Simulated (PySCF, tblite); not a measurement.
# C7H10OSe: geometry, infrared bands and NMR shifts

Aim: predict the infrared bands and NMR shifts of C7H10OSe (`C=C(C)[Se]C1CC(=O)C1`).

Computed with tblite 0.8.0 and PySCF 2.14.0, with density-fitted response routines of our own, on a single molecule in the gas phase. Atoms are numbered from 0 throughout.

## 1. The molecule as given

19 atoms, charge 0, multiplicity 1; geometry from: force field or distance geometry start.

Bonds of the start (Å): C0–C1 1.33, C1–C2 1.50, C1–Se3 1.91, Se3–C4 1.91, C4–C5 1.54, C5–C6 1.49, C6–O7 1.21, C6–C8 1.50, C8–C4 1.53, C0–H9 1.07, C0–H10 1.10, C2–H11 1.10, C2–H12 1.09, C2–H13 1.09, C4–H14 1.12, C5–H15 1.12, C5–H16 1.09, C8–H17 1.13, C8–H18 1.10.

## 2. Relaxing the molecule with GFN2-xTB

What the job is given:

```
{"job": {"kind": "relax", "xc": "GFN2-xTB", "basis": "xTB"}, "charge": 0, "multiplicity": 1}
C      2.339500     1.215100    -0.497600
C      2.023600     0.035400     0.027400
C      3.029300    -1.058900    -0.153300
Se     0.407400    -0.284900     1.001000
C     -1.111400     0.239700    -0.033100
C     -2.061500    -0.887500    -0.470300
C     -3.126500     0.151100    -0.339600
O     -4.178000     0.415600    -0.885800
C     -2.311900     0.710800     0.782500
H      3.248100     1.382700    -1.039600
H      1.649000     2.059200    -0.396800
H      3.742800    -0.946600     0.681800
H      3.574900    -0.850200    -1.076200
H      2.599100    -2.056900    -0.231100
H     -0.945500     0.963500    -0.871400
H     -2.239000    -1.649500     0.329200
H     -1.897600    -1.278200    -1.479900
H     -2.375500     0.058200     1.700000
H     -2.376400     1.790700     0.960500
```

Launch:

```console
OMP_NUM_THREADS=1 python probes_run.py task.json out
```

One launch serves the whole session: the jobs run in the order shown.

Standard output:

```text
step      E/eV     max force
  0    -740.90298    2.162
  1    -741.10472    2.901
  2    -741.24355    1.153
  3    -741.34692    0.593
  4    -741.39913    0.532
  5    -741.43890    0.613
  6    -741.47586    0.443
  7    -741.49990    0.396
  8    -741.51623    0.320
  9    -741.53126    0.383
 10    -741.55118    0.455
 11    -741.57489    0.410
 12    -741.59525    0.319
 13    -741.60772    0.243
 14    -741.61723    0.260
 15    -741.62736    0.287
 16    -741.63832    0.240
 17    -741.64955    0.241
 18    -741.66067    0.254
 19    -741.67307    0.302
 20    -741.68776    0.364
 21    -741.70254    0.306
 22    -741.71200    0.175
 23    -741.71825    0.174
 24    -741.72505    0.177
 25    -741.73037    0.173
 26    -741.73472    0.144
 27    -741.73899    0.224
 28    -741.74343    0.171
 29    -741.74793    0.170
 30    -741.75083    0.137
 31    -741.75197    0.083
 32    -741.75276    0.093
 33    -741.75347    0.077
 34    -741.75415    0.067
 35    -741.75476    0.082
 36    -741.75527    0.059
 37    -741.75569    0.053
 38    -741.75610    0.051
 39    -741.75655    0.063
 40    -741.75707    0.071
 41    -741.75765    0.075
 42    -741.75822    0.066
 43    -741.75878    0.059
 44    -741.75947    0.070
 45    -741.76040    0.082
 46    -741.76152    0.093
 47    -741.76249    0.071
 48    -741.76324    0.071
 49    -741.76404    0.066
 50    -741.76507    0.098
 51    -741.76638    0.112
 52    -741.76771    0.100
 53    -741.76886    0.116
 54    -741.76981    0.089
 55    -741.77039    0.213
 56    -741.77148    0.104
 57    -741.77254    0.108
 58    -741.77349    0.076
 59    -741.77429    0.087
 60    -741.77514    0.086
 61    -741.77612    0.072
 62    -741.77676    0.070
 63    -741.77740    0.062
 64    -741.77799    0.072
 65    -741.77848    0.073
 66    -741.77895    0.056
 67    -741.77936    0.048
 68    -741.77967    0.047
 69    -741.77988    0.033
 70    -741.78010    0.033
 71    -741.78030    0.033
 72    -741.78049    0.040
 73    -741.78063    0.035
 74    -741.78074    0.021
 75    -741.78082    0.018
 76    -741.78087    0.016
 77    -741.78090    0.014
 78    -741.78092    0.011
 79    -741.78095    0.011
 80    -741.78098    0.011
 81    -741.78100    0.014
 82    -741.78102    0.012
 83    -741.78105    0.013
 84    -741.78110    0.022
 85    -741.78114    0.027
 86    -741.78118    0.029
 87    -741.78122    0.023
 88    -741.78127    0.017
 89    -741.78132    0.019
 90    -741.78138    0.020
 91    -741.78144    0.026
 92    -741.78150    0.024
 93    -741.78159    0.021
 94    -741.78171    0.023
 95    -741.78184    0.022
 96    -741.78194    0.021
 97    -741.78204    0.020
 98    -741.78215    0.023
 99    -741.78229    0.023
100    -741.78242    0.034
101    -741.78255    0.034
102    -741.78271    0.039
103    -741.78292    0.036
104    -741.78312    0.035
105    -741.78326    0.024
106    -741.78332    0.026
107    -741.78337    0.021
108    -741.78343    0.022
109    -741.78352    0.021
110    -741.78361    0.023
111    -741.78367    0.021
112    -741.78374    0.015
113    -741.78381    0.017
114    -741.78388    0.018
115    -741.78393    0.019
116    -741.78400    0.020
117    -741.78410    0.022
118    -741.78422    0.020
119    -741.78430    0.018
120    -741.78432    0.031
121    -741.78440    0.022
122    -741.78446    0.022
123    -741.78477    0.022
124    -741.78496    0.026
125    -741.78516    0.034
126    -741.78533    0.037
127    -741.78570    0.044
128    -741.78626    0.052
129    -741.78629    0.127
130    -741.78771    0.142
131    -741.78880    0.078
132    -741.78949    0.153
133    -741.79062    0.149
134    -741.79231    0.076
135    -741.79456    0.128
136    -741.79698    0.203
137    -741.80119    0.218
138    -741.80398    0.214
139    -741.80621    0.181
140    -741.80795    0.116
141    -741.80674    0.298
142    -741.81207    0.082
143    -741.81407    0.082
144    -741.81325    0.461
145    -741.81839    0.083
146    -741.82050    0.073
147    -741.82222    0.465
148    -741.82685    0.110
149    -741.82913    0.104
150    -741.83149    0.277
151    -741.83617    0.212
152    -741.83862    0.127
153    -741.84079    0.327
154    -741.84321    0.110
155    -741.84425    0.095
156    -741.84537    0.123
157    -741.84609    0.083
158    -741.84679    0.052
159    -741.84719    0.058
160    -741.84771    0.059
161    -741.84822    0.046
162    -741.84866    0.049
163    -741.84902    0.060
164    -741.84934    0.046
165    -741.84967    0.037
166    -741.84998    0.045
167    -741.85022    0.040
168    -741.85037    0.032
169    -741.85050    0.027
170    -741.85068    0.038
171    -741.85079    0.030
172    -741.85088    0.025
173    -741.85095    0.022
174    -741.85103    0.020
175    -741.85112    0.019
176    -741.85120    0.024
177    -741.85129    0.028
178    -741.85141    0.033
179    -741.85155    0.034
180    -741.85174    0.041
181    -741.85193    0.030
182    -741.85211    0.027
183    -741.85228    0.038
184    -741.85243    0.029
185    -741.85261    0.037
186    -741.85279    0.030
187    -741.85294    0.030
188    -741.85307    0.028
189    -741.85320    0.036
190    -741.85330    0.028
191    -741.85339    0.023
192    -741.85347    0.022
193    -741.85358    0.019
194    -741.85367    0.026
195    -741.85380    0.033
196    -741.85392    0.039
197    -741.85407    0.036
198    -741.85423    0.038
199    -741.85436    0.057
200    -741.85450    0.052
201    -741.85469    0.042
202    -741.85485    0.031
203    -741.85502    0.029
204    -741.85517    0.029
205    -741.85532    0.026
206    -741.85542    0.021
207    -741.85551    0.018
208    -741.85557    0.016
209    -741.85561    0.019
210    -741.85564    0.009
```

Relaxation path: (not every step is listed)

```tsv
step	energy from step 0 (eV)	largest force (eV/Å)
0	0.0000	2.1618
1	-0.2017	2.9013
2	-0.3406	1.1530
3	-0.4439	0.5933
4	-0.4962	0.5320
5	-0.5359	0.6125
6	-0.5729	0.4434
7	-0.5969	0.3960
8	-0.6132	0.3196
27	-0.8360	0.2245
46	-0.8585	0.0930
65	-0.8755	0.0734
84	-0.8781	0.0220
103	-0.8799	0.0364
122	-0.8815	0.0222
141	-0.9038	0.2981
160	-0.9447	0.0588
179	-0.9486	0.0342
198	-0.9513	0.0384
205	-0.9523	0.0258
206	-0.9524	0.0206
207	-0.9525	0.0182
208	-0.9526	0.0162
209	-0.9526	0.0189
210	-0.9527	0.0094
```

Distances of close pairs at the start and the end, largest changes first:

```tsv
bond	before (Å)	after (Å)	change (Å)
Se3–C4	1.911	1.974	+0.063
C8–H17	1.128	1.090	-0.037
C4–H14	1.120	1.091	-0.029
C5–H15	1.119	1.091	-0.027
C5–C6	1.493	1.514	+0.020
C0–H10	1.095	1.075	-0.020
C6–O7	1.214	1.194	-0.020
C6–C8	1.495	1.514	+0.018
```

The final coordinates are the input of the step that follows.

## 3. Vibrational analysis with GFN2-xTB

What the job is given:

```
{"job": {"kind": "ir", "xc": "GFN2-xTB", "basis": "xTB"}, "charge": 0, "multiplicity": 1}
C      1.801396     1.162883    -0.369462
C      1.881202    -0.134838    -0.127510
C      3.132584    -0.848617     0.272748
Se     0.382302    -1.339157    -0.245471
C     -1.098994    -0.108712    -0.678144
C     -2.473746    -0.799102    -0.712481
C     -2.955735     0.200984     0.316505
O     -4.021253     0.440391     0.800362
C     -1.578077     0.811420     0.459818
H      2.674251     1.789513    -0.288731
H      0.889732     1.656104    -0.654966
H      3.000367    -1.316963     1.248938
H      3.970735    -0.157914     0.319001
H      3.360873    -1.638824    -0.443639
H     -0.839412     0.408586    -1.602581
H     -2.476809    -1.822245    -0.333217
H     -3.004345    -0.783411    -1.663038
H     -1.125558     0.604785     1.430060
H     -1.529318     1.884366     0.279510
```

Standard output:

```text
mode    cm-1     km/mol
  1      22.0      0.31
  2      44.5      8.22
  3      65.2      1.25
  4     108.6      0.58
  5     110.2      0.52
  6     234.8      2.25
  7     237.4      2.90
  8     288.4      0.64
  9     345.7      1.50
 10     394.0      0.52
 11     407.9      0.15
 12     491.2     11.98
 13     504.1     20.07
 14     523.3      3.45
 15     657.3      0.48
 16     670.5      0.68
 17     709.0      0.38
 18     854.5     32.36
 19     901.1     12.70
 20     930.1      0.50
 21     956.0      0.24
 22     976.3      3.83
 23     993.7      1.16
 24    1024.8     23.10
 25    1033.2     13.16
 26    1034.9      6.40
 27    1077.8     73.32
 28    1082.7     14.53
 29    1148.1     80.66
 30    1180.9     31.21
 31    1194.0      1.90
 32    1202.9      7.03
 33    1214.6     25.20
 34    1389.7      7.64
 35    1403.3     33.17
 36    1407.7      5.13
 37    1413.2      1.55
 38    1459.9      9.34
 39    1468.0      5.52
 40    1683.4     53.28
 41    1862.2    554.93
 42    2952.0     15.02
 43    2976.2      3.24
 44    2986.1      6.51
 45    2988.2     14.82
 46    2999.9      5.55
 47    3002.7     12.92
 48    3005.1     10.16
 49    3038.7     24.65
 50    3096.3     21.05
 51    3136.4     27.86
```

Which atoms move in the most intense modes:

```tsv
cm⁻¹	km/mol	atoms
854	32.4	H9 39 %, H10 36 %, C0 22 %
1078	73.3	C6 40 %, C8 15 %, C5 13 %, H14 12 %
1148	80.7	C1 41 %, H12 17 %, C2 13 %, H9 11 %
1181	31.2	H14 54 %, C4 15 %
1403	33.2	H17 25 %, H18 25 %, H15 21 %, H16 21 %
1683	53.3	C1 52 %, C0 41 %
1862	554.9	C6 65 %, O7 34 %
3136	27.9	H10 85 %
```

## 4. Nuclear shieldings: PBE0/pcSseg-1

Settings changed since step 3:

```diff
@@ -1,2 +1,2 @@
-{"job": {"kind": "ir", "xc": "GFN2-xTB", "basis": "xTB"}, "charge": 0, "multiplicity": 1}
+{"job": {"kind": "nmr", "xc": "PBE0", "basis": "pcSseg-1"}, "charge": 0, "multiplicity": 1}
 C      1.801396     1.162883    -0.369462
```

With the program's defaults for keys left out, this is: GIAO PBE0/pcSseg-1 NMR shielding, non-relativistic, gas phase.

Standard output:

```text
coarse grid: 73496 points
cycle   1  E = -2748.3518404180  dE =  3.177e-01  |g| = 1.035e+00  |ddm| = 4.215e+00
cycle   2  E = -2747.9807208640  dE =  3.711e-01  |g| = 1.652e+00  |ddm| = 2.243e+00
cycle   3  E = -2748.4707576708  dE = -4.900e-01  |g| = 3.754e-01  |ddm| = 1.857e+00
cycle   4  E = -2748.4955205149  dE = -2.476e-02  |g| = 9.600e-02  |ddm| = 3.085e-01
cycle   5  E = -2748.4971685765  dE = -1.648e-03  |g| = 3.443e-02  |ddm| = 1.223e-01
cycle   6  E = -2748.4974793159  dE = -3.107e-04  |g| = 1.177e-02  |ddm| = 4.850e-02
cycle   7  E = -2748.4975121648  dE = -3.285e-05  |g| = 2.999e-03  |ddm| = 1.123e-02
cycle   8  E = -2748.4975142298  dE = -2.065e-06  |g| = 1.164e-03  |ddm| = 4.125e-03
final grid: 156464 points
cycle   9  E = -2748.4975655013  dE =  4.326e-07  |g| = 1.888e-03  |ddm| = 3.302e-03
cycle  10  E = -2748.4975636942  dE =  1.807e-06  |g| = 3.494e-03  |ddm| = 4.179e-03
cycle  11  E = -2748.4975662411  dE = -2.547e-06  |g| = 3.987e-04  |ddm| = 2.756e-03
cycle  12  E = -2748.4975662719  dE = -3.080e-08  |g| = 4.046e-05  |ddm| = 3.611e-04
cycle  13  E = -2748.4975662722  dE = -3.838e-10  |g| = 8.141e-06  |ddm| = 3.914e-05
converged SCF energy = -2748.4975662722

GIAO shielding tensors (ppm)
atom      isotropic    diamagn.    paramagn.     s11        s22        s33       span
  0 C       72.894     255.233    -182.340    -25.560     92.374    151.867    177.427
  1 C       28.444     260.697    -232.253    -76.343     30.118    131.555    207.897
  2 C      160.807     245.146     -84.339    143.882    147.757    190.780     46.898
  3 Se    1291.429    2999.473   -1708.045    896.765   1208.915   1768.606    871.841
  4 C      155.023     248.167     -93.145    126.724    156.451    181.893     55.168
  5 C      134.303     253.990    -119.687     98.129    146.607    158.172     60.042
  6 C      -23.311     257.867    -281.178   -111.237    -57.909     99.213    210.450
  7 O     -343.082     392.242    -735.324   -908.826   -424.644    304.225   1213.051
  8 C      125.471     249.229    -123.758     94.583    134.246    147.583     53.000
  9 H       26.171      30.852      -4.680     23.330     24.565     30.619      7.289
 10 H       26.909      35.069      -8.161     23.292     25.317     32.117      8.825
 11 H       29.546      28.555       0.990     24.746     28.642     35.249     10.502
 12 H       29.549      27.643       1.906     25.335     27.425     35.888     10.553
 13 H       29.533      27.810       1.723     24.773     28.548     35.278     10.504
 14 H       28.020      32.783      -4.762     23.458     25.590     35.012     11.555
 15 H       28.532      30.237      -1.706     23.436     28.006     34.153     10.718
 16 H       28.255      28.733      -0.478     24.085     26.446     34.234     10.149
 17 H       28.349      30.834      -2.486     23.794     28.287     32.965      9.172
 18 H       27.875      30.402      -2.528     23.588     26.903     33.132      9.544
```

It took 2.9 min on 1 thread of Intel Xeon at 2.50GHz, shared host; peak memory 1 GiB.

The references, computed at this level on geometries of the same kind, shield at (ppm): 1H TMS 31.72, 13C TMS 186.9, 17O H2O 336.1, 77Se Me2Se 1758. Their shielding less the atom's gives the shift. The references are single molecules in the gas phase, so shifts against H2O, NH3, PH3, H3PO4 or CFCl3 are not on the usual liquid scales and can be off by tens of ppm. Atoms listed in one row are averaged.

```tsv
atoms	environment	σ (ppm)	δ (ppm)
C6	ketone carbonyl carbon	-23.3	210.2
C1	fully substituted alkene carbon	28.4	158.5
C0	terminal =CH2 carbon	72.9	114.0
C5, C8	sp3 CH2 α to a carbonyl	129.9	57.0
C4	sp3 CH bonded to Se	155.0	31.9
C2	allylic methyl carbon	160.8	26.1
H9	hydrogen on a terminal =CH2 carbon	26.17	5.55
H10	hydrogen on a terminal =CH2 carbon	26.91	4.81
H14	hydrogen on an sp3 CH bonded to Se	28.02	3.70
H16, H18	hydrogen on an sp3 CH2 α to a carbonyl	28.06	3.65
H15, H17	hydrogen on an sp3 CH2 α to a carbonyl	28.44	3.28
H11, H12, H13	hydrogen on an allylic methyl carbon	29.54	2.17
Se3	selenium bonded to 2 C	1291	467
O7	ketone oxygen	-343.1	679.2
```

Charges from the same density, by scheme (e):

```tsv
atoms	Mulliken	IAO	Hirshfeld	ESP fit
C0	-0.06	-0.36	-0.13	-0.58
C1	-0.46	-0.09	-0.02	0.15
C2	-0.15	-0.43	-0.12	-0.38
Se3	0.08	0.15	0.05	-0.20
C4	-0.47	-0.22	-0.04	0.14
C5, C8	-0.11	-0.34	-0.08	-0.48
C6	0.19	0.41	0.17	0.70
O7	-0.33	-0.38	-0.24	-0.51
```

Mayer bond orders: C0–C1 1.91, C1–C2 1.03, C1–Se3 1.02, Se3–C4 1.01, C4–C5 0.96, C5–C6 0.97, C6–O7 2.07, C6–C8 0.98, C8–C4 0.93.

Ring of atoms C4, C5, C6, C8: NICS(0) 8.4, NICS(1) -0.7, NICS(1)zz 1.5 ppm (means of both faces).

The fields below are evaluated on a grid from the run's orbitals.

Frontier orbitals at PBE0/pcSseg-1, with the share of their density that lies nearest to each atom:

```tsv
orbital	energy (eV)	lies on
HOMO	-6.27	Se3 61 %; C0 17 %; C1 7 %
LUMO	-0.95	C6 35 %; O7 23 %; H15, H17 about 7 % each
```

ELF in a plane through or near 6 of the atoms.

Ten even steps from '0' (0.00) to '9' (1.00):
```
0000000000000000000000000000
0000000000000000000000000000
0000000000000000000000000000
0000000352000000010000000000
0000003998126201684000000000
0000006999479702897000000000
0000002999399801574000000000
0000000475759401231011100000
0000561026553004541122110000
0002896137751035550232100000
0001676465474471875661000000
0000135555674377691262000000
0000069941461245571163000000
0000299960362242148751000000
0000199940488871039840000000
0000048600378861018730000000
0000000000256640002200000000
0000000000012210000000000000
0000000000000000000000000000
0000000000000000000000000000
```
The map spans 13.2 Å across and 9.0 Å up, centred on the molecule. Atoms in the plane (x, y in Å): C0 (-1.7, 1.2), C4 (1.1, -0.2), C5 (2.5, -0.9), H9 (-2.6, 1.8), H10 (-0.8, 1.6), H13 (-3.4, -1.5).

On the surface of density 0.002 e/bohr³ the electrostatic potential runs from -1.57 V near O7 to 1.10 V near H18.

## 5. Summary of results

| quantity | value |
| --- | --- |
| strongest single infrared mode (GFN2-xTB) | 1862 cm⁻¹, 555 km/mol |
| zero-point energy (GFN2-xTB) | 92.8 kcal/mol |
| 13C shifts against TMS (PBE0/pcSseg-1, means over atoms taken as alike) | 210.2, 158.5, 114.0, 57.0, 31.9, 26.1 ppm |
| 1H shifts against TMS (PBE0/pcSseg-1, means over atoms taken as alike) | 5.55, 4.81, 3.70, 3.65, 3.28, 2.17 ppm |
| 77Se shifts against Me2Se (PBE0/pcSseg-1) | 467 ppm |
| 17O shifts against H2O (PBE0/pcSseg-1) | 679.2 ppm |
| surface potential, least and greatest | -1.57 V and 1.10 V |

Relaxing lowered the energy by 0.953 eV in 210 steps; the close pair that moved most is Se3–C4, from 1.911 to 1.974 Å. No mode is imaginary among the 51: a minimum at this level. The strongest single mode, at 1862 cm⁻¹, moves mainly C6 and O7. GFN2-xTB is a fitted tight-binding method: band positions and strengths are rough. Its intensities can rank the bands wrongly. C6 (ketone carbonyl carbon) lies farthest downfield among carbon, at 210.2 ppm; low-lying n→π* states of the double bond to the heteroatom give a large paramagnetic term (-281 ppm). At PBE0/pcSseg-1: The widest tensor belongs to O7: span 1213 ppm, with a paramagnetic part of -735 ppm. At PBE0/pcSseg-1, counted by nearest atom on the grid, the HOMO lies on Se3 61 %; C0 17 %, the LUMO on C6 35 %; O7 23 %. Spin-orbit coupling is left out, which matters for shieldings and couplings at and beside the heavy atoms.
